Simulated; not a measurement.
**BiB (wurtzite type): the dielectric function from several functionals**

Aim: the dielectric function of BiB (wurtzite type) in the independent-particle picture, and how it depends on the functional and on the gap. The runs, in order: optics with PBE on 6×6×4; optics with r2SCAN on 6×6×4.

Program: an electronic-structure code. Level of theory: plane waves, PAW; no local fields, no excitons. These are calculated values, not measurements.

1 further run of the same task is left out (it didn't finish). Runs told in other sessions of the task aren't counted.

## Step 1: Starting point

The structure is hexagonal, space group P6_3mc (No. 186). The conventional cell has a = 3.866 Å, b = 3.866 Å, c = 6.375 Å, α = 90.00°, β = 90.00°, γ = 120.00°. B (site symmetry 3m) has 4 Bi at 2.37 to 2.39 Å in its first shell of neighbours. Bi (site symmetry 3m) has 4 B at 2.37 to 2.39 Å in its first shell of neighbours.

Structure file:

```cif
data_structure
_symmetry_space_group_name_H-M 'P6_3mc'
_symmetry_Int_Tables_number 186
_cell_length_a 3.8656
_cell_length_b 3.8656
_cell_length_c 6.3754
_cell_angle_alpha 90.000
_cell_angle_beta 90.000
_cell_angle_gamma 120.000
_cell_volume 82.50
loop_
_atom_site_label
_atom_site_type_symbol
_atom_site_symmetry_multiplicity
_atom_site_Wyckoff_symbol
_atom_site_fract_x
_atom_site_fract_y
_atom_site_fract_z
_atom_site_occupancy
B1 B 2 b 0.33333 0.66667 0.00024 1
Bi1 Bi 2 b 0.33333 0.66667 0.37476 1
```

The cell was relaxed beforehand with r2SCAN; those runs aren't shown. No run includes spin-orbit coupling, which matters for Bi.

## Step 2: Optics, PBE

input.yaml reads:

```yaml
crystal:
  lattice:
    - [3.8655765073, 0.0, 0.0]
    - [-1.9327882536, 3.3476874556, 0.0]
    - [0.0, 0.0, 6.3754468382]
  atoms:
    - { symbol: B, position: [0.3333333333, 0.6666666667, 0.0002433707] }
    - { symbol: B, position: [0.6666666667, 0.3333333333, 0.5002433707] }
    - { symbol: Bi, position: [0.3333333333, 0.6666666667, 0.3747566293] }
    - { symbol: Bi, position: [0.6666666667, 0.3333333333, 0.8747566293] }
kpoints:
  mp_grid: { grid: [6, 6, 4] }
hamiltonian:
  xc: pbe
scf:
  occupations: { method: fermi_dirac, width: 0.02 }
output:
  optics:
    e_range: [0, 12]
    de: 0.05
    sigma: 0.1
    bands: { spectra_wanted_up_to: 12 }
  write_density: true
  write_potential: true
  elf: true
  volumetric_format: npy
```

On the command line:

```sh
dft run input.yaml --threads 4 --pin off --max-ram 3686MiB --backend cpu --events-out ev --progress --plain --runs-dir out
```

Log:

```text
Warning: RAYON_NUM_THREADS=4 ignored (pool sized by the plan → 4); use --threads N
Engine: dft, x86_64-unknown-linux-gnu
Pseudopotentials: kind: paw
Pseudopotential: B, paw, valence charge 3, recommended cutoff 420 eV (normal), B.paw
Pseudopotential: Bi, paw, valence charge 15, recommended cutoff 420 eV (normal), Bi.paw
Functional definition: PBE
  parameter kappa = 0.804
  parameter beta = 0.06672455060314922
  exchange = pbe_x(kappa = kappa, mu = beta*pi^2/3)
  correlation = pbe_c(beta = beta)
Crystal: 4 atoms, lattice volume = 82.503 Å³
Basis set: ecut = 420 eV, 1641 PW (Γ)
Bands: 22, of which v1, the nominal top of the filled ones, is band 18 counted from 1 (17 counted from 0)
Symmetry: 12 space group operations
Space group: P63mc (ITA 186), of the structure as read, at distance tolerance 4.4e-5 Å
k-points: 21 of 144 (time reversal used)
Non-local potential: B, projectors of the file, l = 0: 2, l = 1: 2, l = 2: 1
Non-local potential: Bi, projectors of the file, l = 0: 2, l = 1: 2, l = 2: 2, l = 3: 2
PAW form: soft (Blöchl's): semilocal exchange-correlation on the pseudo side does not see the compensation charge
PAW one-centre angular grid: B, 110 points (default); XC on 64 Gauss nodes
PAW one-centre angular grid: Bi, 590 points (default); XC on 64 Gauss nodes
Initial density: superposition of atomic densities (neutral atoms: chi_scale 0, normalization atom), corrected by the library's trained network
Initial wavefunctions: pseudopotential atomic-orbital guess
Functional: x = pbe(κ = 0.804, μ = 0.2195149727645171), c = pbe(β = 0.06672455060314922)
SCF iter   1: F=—  HF=-25101.679283 eV  |F-HF|=—  |Δ(HF+E_count)|=         —  Δρ=2.40e-3  dr2=5.55e-3  ethr=1.77e-3  ⟨swp⟩=6.3  Hψ=2267  notcnv=0
preconditioner: auto → Resta (q_TF=auto, 2.376 Å⁻¹)  ε∞=2.8  [insulator: Δε(μ)=0.086 eV  Ē_g=18.102 eV  σ=0.020 eV  W_gap=0.78  n_scr=22 (ndim 8)  ℏωp=24.5 eV  f_vac=0.007  D(μ)=0.18/eV (n_scr^D=0)  ε∞_Penn≈2.8]
SCF iter   2: F=—  HF=-25101.677765 eV  |F-HF|=—  |Δ(HF+E_count)|=   1.52e-3  Δρ=1.11e-3  dr2=8.61e-4  ethr=1.54e-5  ⟨swp⟩=2.7  Hψ=1071  notcnv=0
SCF iter   3: F=—  HF=-25101.678225 eV  |F-HF|=—  |Δ(HF+E_count)|=   4.60e-4  Δρ=4.23e-4  dr2=1.25e-4  ethr=2.39e-6  ⟨swp⟩=2.3  Hψ=753  notcnv=0
SCF iter   4: F=—  HF=-25101.678361 eV  |F-HF|=—  |Δ(HF+E_count)|=   1.36e-4  Δρ=9.20e-5  dr2=6.64e-6  ethr=3.47e-7  ⟨swp⟩=2.0  Hψ=625  notcnv=0
SCF iter   5: F=—  HF=-25101.678372 eV  |F-HF|=—  |Δ(HF+E_count)|=   1.16e-5  Δρ=1.91e-5  dr2=3.44e-7  ethr=1.84e-8  ⟨swp⟩=2.0  Hψ=643  notcnv=0
SCF iter   6: F=—  HF=-25101.678377 eV  |F-HF|=—  |Δ(HF+E_count)|=   5.26e-6  Δρ=3.46e-6  dr2=1.15e-8  ethr=9.57e-10  ⟨swp⟩=3.0  Hψ=847  notcnv=0
SCF iter   7: F=—  HF=-25101.678377 eV  |F-HF|=—  |Δ(HF+E_count)|=   2.67e-9  Δρ=8.49e-7  dr2=5.70e-10  ethr=3.19e-11  ⟨swp⟩=2.0  Hψ=838  notcnv=0
SCF iter   8: F=—  HF=-25101.678377 eV  |F-HF|=—  |Δ(HF+E_count)|=  9.46e-10  Δρ=1.75e-7  dr2=3.52e-11  ethr=1.58e-12  ⟨swp⟩=2.1  Hψ=660  notcnv=0
SCF iter   9: F=-25101.678377 eV  HF=-25101.678377 eV  |F-HF|=3.64e-12  |Δ(HF+E_count)|=  3.27e-11  Δρ=3.47e-8  dr2=8.56e-13  ethr=1.00e-12  ⟨swp⟩=3.0  Hψ=1035  notcnv=0
SCF 1 converged in 9 iterations: F = -25101.678377 eV  dr2 = 8.56e-13
NSCF: frozen V_eff on 21 k-points
Optics k sum: 0 of 21 k-points
[...]
WARN: output.optics: on 1 of the rows wanted, those up to 12.000 eV, the energy-loss function is not bounded in the bands left out, and is left empty along some axis. In full: what the bands over the 45 summed would add to eps1, eps2 and the energy-loss function is held between a lower and an upper bound (7 Lanczos steps). eps1, eps2 and their loss function (loss_summed_bands) are given on every row as the summed bands alone make them. Along an axis, on a row where the two bounds hold the loss function to about 1 % of the greater of itself and 0.5 % of |1/eps|, its cell (loss_completed) is given, with the completed eps1 and eps2 that it is formed of (a cell that is left empty reads nan in the table and null in the record). The two bounds hold it so along every axis on 239 of the 240 rows up to 12.000 eV; on the other 1, the lowest at 0.050 eV, those cells are left empty along some axis; the steps ended with no row wanted left that a further step could bound, as where the summed bands' own error is too great, or, of a sum inside the cells of its k-points, where these part, or are assumed to part, too far in what the bands left out add (a denser output.optics.nscf_kmesh narrows that). The run works to bound the rows up to 12.000 eV and no higher ones: a peak of the loss function over that energy may be left empty with no warning. To have the run work for it, set output.optics.bands.spectra_wanted_up_to to a higher energy. perfect_screening_sum, loss_f_sum_n_eff and, beside carriers, perfect_screening_limit are those of loss_summed_bands: over the bounded function the two sums would run over rows that are not all bounded, and lack what the bands left out lay past the top of the energy grid. Bounded is said of the bands left out alone, which are those that the basis at basis.ecutwfc holds: it says nothing of that cutoff, of the k-point mesh, of what the sum inside its cells errs by (eps2_relative_error), of the factors of all_electron_strengths, nor of how far the SCF is converged. The bands left out are taken at the k-points, and what their mean over the points' cells stands off that by is in neither bound: the run's estimate of it, which the test of a row counts in, is 0.10 % of |eps| at the most among the values given; where the mean stood off by over 0.5 % the points' spread read 0.1 to 3 times that
SCF converged after 9 iterations
Free energy (F): -25101.678377 eV
Harris-Foulkes:  -25101.678377 eV  (|F-HF|=3.64e-12)
Internal energy: -25101.678106 eV  (E = F + TS)
E sigma→0 (E₀):  -25101.678242 eV
Entropy (-TS):   -0.000272 eV (-0.068 meV/atom)
Fermi energy:    10.751492 eV
--- Per-component energies (eV) ---
  E_band       = -177.482086
  E_kinetic    = 696.553473
  E_local      = -3100.845328  (includes V_loc(G=0)·N_el)
  E_nonlocal   = 1144.514698
  E_hartree    = 1011.751249
  E_xc         = -361.513537
  E_vxc        = -358.604670  (∫ρ·V_xc dr)
  E_paw        = -21487.873339  (= ΣΔE_a)
  E_vpaw       = -582.601869  (= ΣTr[D̂ρ^β])
  E_aug_tail   = -0.000884  (compensation charges beyond the density's cutoff)
  E_ewald      = -3004.264437
  E_smearing   = -0.000272  (= −TS)
  E_closure    = 0.000000  (closes the sum)
  Σ components = -25101.678377   (vs F -25101.678377, Δ=0.00e0)
--- Band table (eV; the first three rows and the last of 21) ---
  k-point 0: bands = ["-12.5470", "-12.5416", "-12.5367", "-12.5367", "-12.5242", "-12.5242", "-12.4750", "-12.4750", "-12.4401", "-12.4401", "-3.5499", "-1.5117", "2.9174", "8.9893", "8.9893", "10.4744", "10.7020", "10.7020", "10.7854", "11.0480", "13.2472", "13.2472"]
  k-point 1: bands = ["-12.5460", "-12.5421", "-12.5360", "-12.5360", "-12.5270", "-12.5270", "-12.4687", "-12.4687", "-12.4443", "-12.4443", "-3.3518", "-1.9895", "3.8272", "8.3437", "9.1728", "9.1728", "10.3359", "10.3359", "10.9569", "12.0165", "13.6136", "13.6136"]
  k-point 2: bands = ["-12.5438", "-12.5438", "-12.5325", "-12.5325", "-12.5325", "-12.5325", "-12.4555", "-12.4555", "-12.4555", "-12.4555", "-2.7842", "-2.7842", "5.8731", "5.8731", "9.6784", "9.6784", "9.6784", "9.6784", "11.4585", "11.4585", "14.3620", "14.3620"]
  k-point 20: bands = ["-12.5436", "-12.5436", "-12.5013", "-12.5013", "-12.4919", "-12.4919", "-12.4598", "-12.4598", "-12.4511", "-12.4511", "-0.7448", "-0.7448", "2.9925", "2.9925", "5.8386", "5.8386", "8.3522", "8.3522", "12.1041", "12.1041", "14.7134", "14.7134"]
```

It took 65 s on 4 threads of AMD EPYC 7R43 (Zen 3), shared host; peak memory 0.97 GiB.

From the head of optics.tsv:

```
# eps2_relative_error = 0.0012
# drude_weight_relative_error = 0.0731
# drude_damping_ev = 0e0
# drude_plasma_energy_squared_ev2(xx yy zz xy xz yz) = 0.008134 0.008134 0.001615 -0.000000 0.000000 -0.000000
# drude_plasma_energy_ev(xx yy zz) = 0.090190 0.090190 0.040187
# f_sum_n_eff(xx yy zz) = 24.397266 24.397266 24.435264 of n_electrons = 36.000000
# n_bands = 45
# n_bands_set_by = photon_energy
# valid_up_to_ev = 19.502975
```

The dielectric function from optics.tsv (yy equals xx), one row in 8 (narrow peaks fall between the rows):

```csv
E (eV),ε₂ xx,ε₂ zz,ε₁ xx,ε₁ zz
0.05,0.19,0.00,13.44,16.48
0.45,1.11,0.10,17.19,17.97
0.85,1.75,1.93,16.93,18.90
1.25,2.10,3.16,17.93,19.57
1.65,3.31,4.99,21.46,21.26
2.05,9.90,9.28,18.70,23.04
2.45,9.88,14.48,18.70,22.64
2.85,13.60,23.42,21.74,20.57
3.25,28.59,26.86,20.75,12.57
3.65,22.42,30.26,1.26,-1.02
4.05,20.27,14.92,2.11,-6.56
4.45,17.07,10.67,-1.14,-1.14
4.85,18.95,16.36,-1.88,2.87
5.25,14.71,14.98,-7.31,-7.74
5.65,10.67,9.93,-8.20,-7.54
6.05,6.79,7.07,-7.80,-7.32
6.45,5.39,5.50,-5.99,-6.03
6.85,4.50,4.08,-5.20,-5.24
7.25,3.70,3.37,-4.90,-4.44
7.65,3.03,2.61,-3.88,-3.70
8.05,2.62,2.31,-3.72,-3.04
8.45,2.05,2.26,-3.23,-2.22
8.85,1.80,2.38,-2.84,-2.68
9.25,1.46,1.79,-2.48,-2.57
9.65,1.19,1.43,-2.14,-2.20
10.05,1.00,1.15,-1.72,-1.89
10.45,1.11,1.04,-1.50,-1.59
10.85,1.00,0.98,-1.33,-1.34
11.25,0.85,0.92,-1.18,-1.25
11.65,0.77,0.74,-1.05,-1.11
```

Tallest peaks of ε₂ (mean of the periodic axes): 32.5 at 3.40 eV, 18.7 at 4.95 eV.

## Step 3: Optics, r2SCAN

input.yaml, as its differences from that of step 2:

```diff
@@ -13,3 +13,3 @@
 hamiltonian:
-  xc: pbe
+  xc: r2scan
 scf:
@@ -22,5 +22 @@
     bands: { spectra_wanted_up_to: 12 }
-  write_density: true
-  write_potential: true
-  elf: true
-  volumetric_format: npy
```

On the command line:

```sh
dft run input.yaml --threads 4 --pin off --max-ram 3686MiB --backend cpu --events-out ev --progress --plain --runs-dir out
```

Log:

```text
Warning: RAYON_NUM_THREADS=4 ignored (pool sized by the plan → 4); use --threads N
[... 2 set-up lines as earlier in the session ...]
Pseudopotential: B, paw, valence charge 3, recommended cutoff 500 eV (meta_gga), B.paw
Pseudopotential: Bi, paw, valence charge 15, recommended cutoff 500 eV (meta_gga), Bi.paw
Functional definition: r2SCAN
  parameter k0 = 0.174
  parameter k1 = 0.065
  parameter a1 = 4.9479
  exchange = r2scan_x(k0 = k0, k1 = k1, a1 = a1)
  correlation = r2scan_c
Crystal: 4 atoms, lattice volume = 82.503 Å³
Basis set: ecut = 500 eV, 2069 PW (Γ), exchange–correlation on 120×120×192 points (64 copies of the dense FFT grid, shifted against one another)
Bands: 22, of which v1, the nominal top of the filled ones, is band 18 counted from 1 (17 counted from 0)
[... 2 set-up lines as earlier in the session ...]
k-points: 21 of 144 (time reversal used)
[... 3 set-up lines as earlier in the session ...]
PAW frozen core: B, regenerated for the run's functional (the file was generated under x = pbe(κ = 0.804, μ = 0.2195149727645171), c = pbe(β = 0.06672455060314922))
PAW frozen core: Bi, regenerated for the run's functional (the file was generated under x = pbe(κ = 0.804, μ = 0.2195149727645171), c = pbe(β = 0.06672455060314922))
PAW one-centre angular grid: B, 302 points (default); XC on 160 Gauss nodes
PAW one-centre angular grid: Bi, 590 points (default); XC on 160 Gauss nodes
[... 2 set-up lines as earlier in the session ...]
Functional: x = r2scan, c = r2scan; τ floored in thin density (d = 2e-4 eV/Å³)
SCF iter   1: F=—  HF=-25132.065810 eV  |F-HF|=—  |Δ(HF+E_count)|=         —  Δρ=6.09e-3  dr2=3.72e-2  dr2_τ=1.17e-1  ethr=1.77e-3  ⟨swp⟩=6.3  Hψ=2218  notcnv=0
preconditioner: auto → Resta (q_TF=auto, 2.376 Å⁻¹)  ε∞=2.7  [insulator: Δε(μ)=0.141 eV  Ē_g=18.984 eV  σ=0.020 eV  W_gap=0.94  n_scr=22 (ndim 8)  ℏωp=24.5 eV  f_vac=0.007  D(μ)=0.05/eV (n_scr^D=0)  ε∞_Penn≈2.7]
SCF iter   2: F=—  HF=-25132.098811 eV  |F-HF|=—  |Δ(HF+E_count)|=   3.30e-2  Δρ=2.51e-3  dr2=3.39e-3  dr2_τ=2.15e-4  ethr=1.03e-4  ⟨swp⟩=2.5  Hψ=899  notcnv=0
SCF iter   3: F=—  HF=-25132.099342 eV  |F-HF|=—  |Δ(HF+E_count)|=   5.31e-4  Δρ=8.71e-4  dr2=3.42e-4  dr2_τ=1.21e-5  ethr=9.43e-6  ⟨swp⟩=2.0  Hψ=651  notcnv=0
SCF iter   4: F=—  HF=-25132.099460 eV  |F-HF|=—  |Δ(HF+E_count)|=   1.17e-4  Δρ=7.82e-5  dr2=4.33e-6  dr2_τ=1.55e-7  ethr=9.51e-7  ⟨swp⟩=2.5  Hψ=700  notcnv=0
SCF iter   5: F=—  HF=-25132.099455 eV  |F-HF|=—  |Δ(HF+E_count)|=   4.14e-6  Δρ=1.86e-5  dr2=2.67e-7  dr2_τ=7.90e-9  ethr=1.20e-8  ⟨swp⟩=2.2  Hψ=759  notcnv=0
SCF iter   6: F=—  HF=-25132.099459 eV  |F-HF|=—  |Δ(HF+E_count)|=   3.84e-6  Δρ=2.99e-6  dr2=5.72e-9  dr2_τ=3.93e-10  ethr=7.43e-10  ⟨swp⟩=2.0  Hψ=700  notcnv=0
SCF iter   7: F=—  HF=-25132.099459 eV  |F-HF|=—  |Δ(HF+E_count)|=   3.50e-9  Δρ=6.14e-7  dr2=3.19e-10  dr2_τ=1.03e-11  ethr=1.59e-11  ⟨swp⟩=2.1  Hψ=795  notcnv=0
SCF iter   8: F=—  HF=-25132.099459 eV  |F-HF|=—  |Δ(HF+E_count)|=  2.18e-10  Δρ=1.63e-7  dr2=1.33e-11  dr2_τ=9.29e-13  ethr=1.00e-12  ⟨swp⟩=2.0  Hψ=815  notcnv=0
SCF iter   9: F=-25132.099459 eV  HF=-25132.099459 eV  |F-HF|=3.64e-12  |Δ(HF+E_count)|=  1.09e-11  Δρ=3.92e-8  dr2=1.07e-12  dr2_τ=2.36e-14  ethr=1.00e-12  ⟨swp⟩=3.2  Hψ=1172  notcnv=0
SCF 1 converged in 9 iterations: F = -25132.099459 eV  dr2 = 1.07e-12
NSCF: frozen V_eff on 21 k-points
Optics k sum: 0 of 21 k-points
[...]
output.optics: what the bands over the 45 summed would add to eps1, eps2 and the energy-loss function is held between a lower and an upper bound (7 Lanczos steps). eps1, eps2 and their loss function (loss_summed_bands) are given on every row as the summed bands alone make them. Along an axis, on a row where the two bounds hold the loss function to about 1 % of the greater of itself and 0.5 % of |1/eps|, its cell (loss_completed) is given, with the completed eps1 and eps2 that it is formed of (a cell that is left empty reads nan in the table and null in the record). The two bounds hold it so along every axis on all 241 rows up to 12.000 eV. The run works to bound the rows up to 12.000 eV and no higher ones: a peak of the loss function over that energy may be left empty with no warning. To have the run work for it, set output.optics.bands.spectra_wanted_up_to to a higher energy. perfect_screening_sum, loss_f_sum_n_eff and, beside carriers, perfect_screening_limit are those of loss_summed_bands: over the bounded function the two sums would run over rows that are not all bounded, and lack what the bands left out lay past the top of the energy grid. Bounded is said of the bands left out alone, which are those that the basis at basis.ecutwfc holds: it says nothing of that cutoff, of the k-point mesh, of what the sum inside its cells errs by (eps2_relative_error), of the factors of all_electron_strengths, nor of how far the SCF is converged. The bands left out are taken at the k-points, and what their mean over the points' cells stands off that by is in neither bound: the run's estimate of it, which the test of a row counts in, is 0.08 % of |eps| at the most among the values given; where the mean stood off by over 0.5 % the points' spread read 0.1 to 3 times that
SCF converged after 9 iterations
Free energy (F): -25132.099459 eV
Harris-Foulkes:  -25132.099459 eV  (|F-HF|=3.64e-12)
Internal energy: -25132.099424 eV  (E = F + TS)
E sigma→0 (E₀):  -25132.099442 eV
Entropy (-TS):   -0.000035 eV (-0.009 meV/atom)
Fermi energy:    10.771288 eV
--- Per-component energies (eV) ---
  E_band       = -200.478083
  E_kinetic    = 693.282711
  E_local      = -3102.700872  (includes V_loc(G=0)·N_el)
  E_nonlocal   = 1146.892668
  E_hartree    = 1013.633335
  E_xc         = -338.178371
  E_vxc        = -386.035848  (∫ρ·V_xc dr)
  E_paw        = -21542.478093  (= ΣΔE_a)
  E_vpaw       = -603.767253  (= ΣTr[D̂ρ^β])
  E_aug_tail   = -0.000575  (compensation charges beyond the density's cutoff)
  E_vtau       = 24.584408  (kinetic-family band-sum trace: ∫τ·v_τ [+ j·A + Jᵃ·Aᵃ] dr)
  E_ewald      = -3004.264437
  E_core_change = 1.714210  (= ΣΔE_core)
  E_smearing   = -0.000035  (= −TS)
  E_closure    = 0.000000  (closes the sum)
  Σ components = -25132.099459   (vs F -25132.099459, Δ=0.00e0)
--- Band table (eV; the first three rows and the last of 21) ---
  k-point 0: bands = ["-13.4153", "-13.4105", "-13.4038", "-13.4038", "-13.3885", "-13.3885", "-13.3268", "-13.3268", "-13.2901", "-13.2901", "-4.2802", "-2.0983", "2.4212", "8.8311", "8.8311", "10.4259", "10.6670", "10.6670", "10.8616", "11.1166", "13.3145", "13.3145"]
  k-point 1: bands = ["-13.4144", "-13.4109", "-13.4026", "-13.4026", "-13.3917", "-13.3917", "-13.3204", "-13.3204", "-13.2946", "-13.2946", "-4.0701", "-2.6160", "3.3928", "8.1756", "9.0262", "9.0262", "10.2704", "10.2704", "11.0406", "12.1390", "13.7126", "13.7126"]
  k-point 2: bands = ["-13.4124", "-13.4124", "-13.3981", "-13.3981", "-13.3981", "-13.3981", "-13.3066", "-13.3066", "-13.3066", "-13.3066", "-3.4666", "-3.4666", "5.5600", "5.5600", "9.5653", "9.5653", "9.5653", "9.5653", "11.5619", "11.5619", "14.5151", "14.5151"]
  k-point 20: bands = ["-13.4130", "-13.4130", "-13.3630", "-13.3630", "-13.3526", "-13.3526", "-13.3106", "-13.3106", "-13.3031", "-13.3031", "-1.2557", "-1.2557", "2.4336", "2.4336", "5.5577", "5.5577", "8.1518", "8.1518", "12.2430", "12.2430", "14.9421", "14.9421"]
```

Run time: 76 s. Hardware: 4 threads of AMD EPYC 7R43 (Zen 3), shared host; peak memory 0.94 GiB.

From the head of optics.tsv:

```
# eps_inf(xx yy zz) = 14.803905 14.803905 15.523925
# eps_inf_bands = all
# eps_inf_summed_bands(xx yy zz) = 14.680841 14.680841 15.401114
# eps_inf_completed(xx yy zz) = 14.803905 14.803905 15.523925
# eps2_relative_error = 0.0019
# eps_inf_relative_error = 0.0038
# f_sum_n_eff(xx yy zz) = 25.668477 25.668477 25.712013 of n_electrons = 36.000000
# n_bands = 45
# n_bands_set_by = photon_energy
# valid_up_to_ev = 20.569435
# least_direct_gap_ev = 1.945921e-1 at k(fractional) = 0.000000 0.000000 0.000000, k_point = 0, channel = 0, bands = 17 18 (counted from 0)
```

The dielectric function from optics.tsv (yy equals xx), one row in 8 (narrow peaks fall between the rows):

```csv
E (eV),ε₂ xx,ε₂ zz,ε₁ xx,ε₁ zz
0.25,0.00,0.00,14.88,15.54
0.65,1.21,0.28,15.42,16.75
1.05,1.56,1.94,15.45,17.29
1.45,1.89,3.01,16.46,18.02
1.85,2.91,4.73,19.39,19.57
2.25,8.92,8.47,17.56,20.98
2.65,8.84,12.86,17.35,20.77
3.05,11.75,19.59,19.89,19.85
3.45,22.36,23.53,21.12,12.49
3.85,24.02,27.33,1.26,3.88
4.25,18.19,17.30,2.50,-7.03
4.65,17.48,10.82,-0.99,-2.60
5.05,16.95,11.75,-0.61,2.43
5.45,15.52,17.30,-5.92,-5.07
5.85,11.74,10.89,-7.42,-7.19
6.25,8.58,8.26,-7.83,-7.11
6.65,5.47,5.62,-6.32,-6.09
7.05,4.63,4.39,-5.28,-5.49
7.45,3.99,3.48,-4.69,-4.57
7.85,2.99,2.92,-4.23,-3.94
8.25,2.84,2.39,-3.52,-3.24
8.65,2.31,2.12,-3.36,-2.62
9.05,1.88,2.52,-2.87,-2.15
9.45,1.63,2.20,-2.61,-2.48
9.85,1.35,1.66,-2.25,-2.37
10.25,1.14,1.34,-1.95,-2.01
10.65,0.97,1.11,-1.55,-1.74
11.05,1.07,0.99,-1.41,-1.48
11.45,0.95,0.93,-1.23,-1.24
11.85,0.82,0.91,-1.12,-1.14
```

Tallest peaks of ε₂ (mean of the periodic axes): 29.9 at 3.70 eV, 17.4 at 4.45 eV, 17.4 at 5.30 eV.

## Step 4: The levels side by side

```tsv
level	mesh	least direct gap on the mesh (eV)	ε∞	tallest peak of ε₂	time
PBE	6×6×4	overlap or under 0.1	–	32.5 at 3.40 eV	65 s
r2SCAN	6×6×4	0.19	14.80 (xx, yy), 15.52 (zz)	29.9 at 3.70 eV	76 s
```

## Step 5: Results

| quantity | value |
| --- | --- |
| ε∞, r2SCAN | 14.80 (xx, yy), 15.52 (zz) |
| tallest peak of ε₂, PBE | 32.5 at 3.40 eV |
| tallest peak of ε₂, r2SCAN | 29.9 at 3.70 eV |

What this shows: With PBE the bands overlap or leave a gap under 0.1 eV, which the smearing fills in part, so no ε∞ is quoted there; free carriers add a Drude term, which without damping shows in ε₁ alone. For such bands the peaks and the Drude weight on a 6×6×4 mesh aren't converged. Local fields and excitons are left out: both change ε∞, and without excitons the onset lacks its lines.
